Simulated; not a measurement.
# AlTl3P4: the cost of one run

Program: an electronic-structure code. Level of theory: DFT PBE, scalar-relativistic, plane waves, PAW. These are calculated values, not measurements.

3 further runs of the same task are left out: 1 that didn't finish, 2 set aside as unsound or not needed.

## 1. Starting point

Symmetry: P-43m, No. 215, cubic system. The conventional cell has a = 4.511 Å, b = 4.511 Å, c = 4.511 Å, α = 90.00°, β = 90.00°, γ = 90.00°. Around Al (site symmetry -43m) lie 4 N at 1.91 Å. Ga (site symmetry -42m) is surrounded by 4 N at 1.97 Å. N (site symmetry 3m) is surrounded by 1 Al at 1.91 Å and 3 Ga at 1.97 Å.

As a file:

```xyz
8
Lattice="4.5114 0.0000 0.0000 0.0000 4.5114 0.0000 0.0000 0.0000 4.5114" Properties=species:S:1:pos:R:3 pbc="T T T"
Al    0.0000    0.0000    0.0000
Ga    2.2557    2.2557    0.0000
Ga    2.2557    0.0000    2.2557
Ga    0.0000    2.2557    2.2557
N     3.4095    3.4095    1.1019
N     3.4095    1.1019    3.4095
N     1.1019    3.4095    3.4095
N     1.1019    1.1019    1.1019
```

It goes back to an entry of the Materials Project, which need not be the stable form.

It is the result of an earlier relaxation at this level (volume 11.48 Å³/atom; gap on the mesh: 2.15 eV).

## 2. Swap Ga → Tl, N → P

AlTl3P4 starts from the relaxed positions of AlGa3N4, with all lengths scaled by 1.172, a guess from tabulated radii.

## 3. Probe: one point at the start (AlTl3P4)

input.yaml reads:

```yaml
crystal:
  lattice:
    - [5.2871363136, 0.0, 0.0]
    - [0.0, 5.2871363136, 0.0]
    - [0.0, 0.0, 5.2871363136]
  atoms:
    - { symbol: Al, position: [0.0, 0.0, 0.0] }
    - { symbol: Tl, position: [0.5, 0.5, 0.0] }
    - { symbol: Tl, position: [0.5, 0.0, 0.5] }
    - { symbol: Tl, position: [0.0, 0.5, 0.5] }
    - { symbol: P, position: [0.7557438354, 0.7557438354, 0.2442561646] }
    - { symbol: P, position: [0.7557438354, 0.2442561646, 0.7557438354] }
    - { symbol: P, position: [0.2442561646, 0.7557438354, 0.7557438354] }
    - { symbol: P, position: [0.2442561646, 0.2442561646, 0.2442561646] }
basis:
  ecutwfc: 420
kpoints:
  mp_grid: { grid: [4, 4, 4] }
hamiltonian:
  xc: pbe
scf:
  occupations: { method: gaussian, width: 0.1 }
output:
  forces: true
  stress: true
  eigenvalues: true
```

Started as:

```bash
$ dft run input.yaml --threads 2 --pin off --max-ram 5120MiB --backend cpu --events-out ev --progress --plain --runs-dir out
```

**Question.** How long does this run take on 2 threads of Intel Xeon at 2.50GHz (Skylake/Cascade Lake), shared host, and how much memory does it need?

About 4.8 s, with a peak of 0.39 GiB.
